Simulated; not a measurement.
# V2O5: the cost of one run

Method: DFT, PBE, plane-wave PAW, default files, scalar-relativistic, frozen cores, as far as a step names no other.

1 further run of the same task is left out (it didn't finish).

### Step 1. Starting point

Symmetry: Pmn2_1, No. 31, orthorhombic system. The conventional cell has a = 11.480 Å, b = 4.360 Å, c = 3.555 Å, α = 90.00°, β = 90.00°, γ = 90.00°. Around V (site symmetry 1) lie 5 O at 1.58 to 2.01 Å. O (site symmetry m) has 2 V at 1.75 Å as nearest neighbours. O (site symmetry 1) has 1 V at 1.58 Å as nearest neighbours. O (site symmetry 1) has 3 V at 1.75 to 2.01 Å as nearest neighbours.

Coordinates:

```xyz
14
Lattice="11.4800 0.0000 0.0000 0.0000 4.3600 0.0000 0.0000 0.0000 3.5550" Properties=species:S:1:pos:R:3 pbc="T T T"
V     1.6761    0.4142    0.0000
V     4.0639    3.9458    1.7775
V     9.8039    0.4142    0.0000
V     7.4161    3.9458    1.7775
O     0.0000    0.7412    0.3911
O     5.7400    3.6188    2.1686
O     1.7794    1.9620    3.2706
O     3.9606    2.3980    1.4931
O     9.7006    1.9620    3.2706
O     7.5194    2.3980    1.4931
O     2.2386    0.1744    1.6353
O     3.5014    4.1856    3.4128
O     9.2414    0.1744    1.6353
O     7.9786    4.1856    3.4128
```

The earlier run gave: gap on the mesh 1.58 eV, largest force 3.714 eV/Å, pressure 16.6 GPa.

The printed gradients, by site:

| site | atoms | first shell | V_zz (10²¹ V/m²) | η | C_Q (MHz) |
| --- | --- | --- | --- | --- | --- |
| V | 1, 2, 3, 4 | 5 O at 1.58–2.01 Å | 8.90 | 0.43 | -11.2 (⁵¹V) |
| O5 | 5, 6 | 2 V at 1.75 Å, angle 146° | -6.44 | 0.41 | 3.98 (¹⁷O) |
| O7 | 7, 8, 9, 10 | 1 V at 1.58 Å; also 1 V at 2.83 Å | -1.96 | 0.49 | 1.21 (¹⁷O) |
| O11 | 11, 12, 13, 14 | 3 V at 1.75–2.01 Å | -4.93 | 0.94 | 3.05 (¹⁷O) |

V_zz is the principal component of the electric field gradient with the largest magnitude, η = (V_xx − V_yy)/V_zz and C_Q = eQV_zz/h. Nuclear quadrupole moments: year-2017 set (Pyykkö).

### Step 2. Ions relaxed at fixed cell

File input.yaml:

```yaml
crystal:
  lattice:
    - [11.48, 0.0, 0.0]
    - [0.0, 4.36, 0.0]
    - [0.0, 0.0, 3.555]
  atoms:
    - { symbol: V, position: [0.146, 0.095, 0.0] }
    - { symbol: V, position: [0.354, 0.905, 0.5] }
    - { symbol: V, position: [0.854, 0.095, 0.0] }
    - { symbol: V, position: [0.646, 0.905, 0.5] }
    - { symbol: O, position: [0.0, 0.17, 0.11] }
    - { symbol: O, position: [0.5, 0.83, 0.61] }
    - { symbol: O, position: [0.155, 0.45, 0.92] }
    - { symbol: O, position: [0.345, 0.55, 0.42] }
    - { symbol: O, position: [0.845, 0.45, 0.92] }
    - { symbol: O, position: [0.655, 0.55, 0.42] }
    - { symbol: O, position: [0.195, 0.04, 0.46] }
    - { symbol: O, position: [0.305, 0.96, 0.96] }
    - { symbol: O, position: [0.805, 0.04, 0.46] }
    - { symbol: O, position: [0.695, 0.96, 0.96] }
kpoints:
  mp_grid: { grid: [2, 6, 7] }
scf:
  occupations: { method: fermi_dirac, width: 0.02 }
hamiltonian:
  xc: pbe
  pseudopotentials: { kind: paw, frozen_core: stored }
output:
  forces: true
  stress: true
  populations: true
  efg: { quadrupole_moments_barn: { V: -0.052, O: -0.02558 } }
relax:
  f_tol: 0.02
  max_steps: 60
```

Command:

```
$ dft run input.yaml --threads 4 --pin off --max-ram 8192MiB --backend cpu --events-out ev --progress --plain --runs-dir out
```

Q: Estimate wall time and peak memory on 4 threads of AMD EPYC 9R45 (Zen 5), shared host.

About 23 s, with a peak of 0.86 GiB.
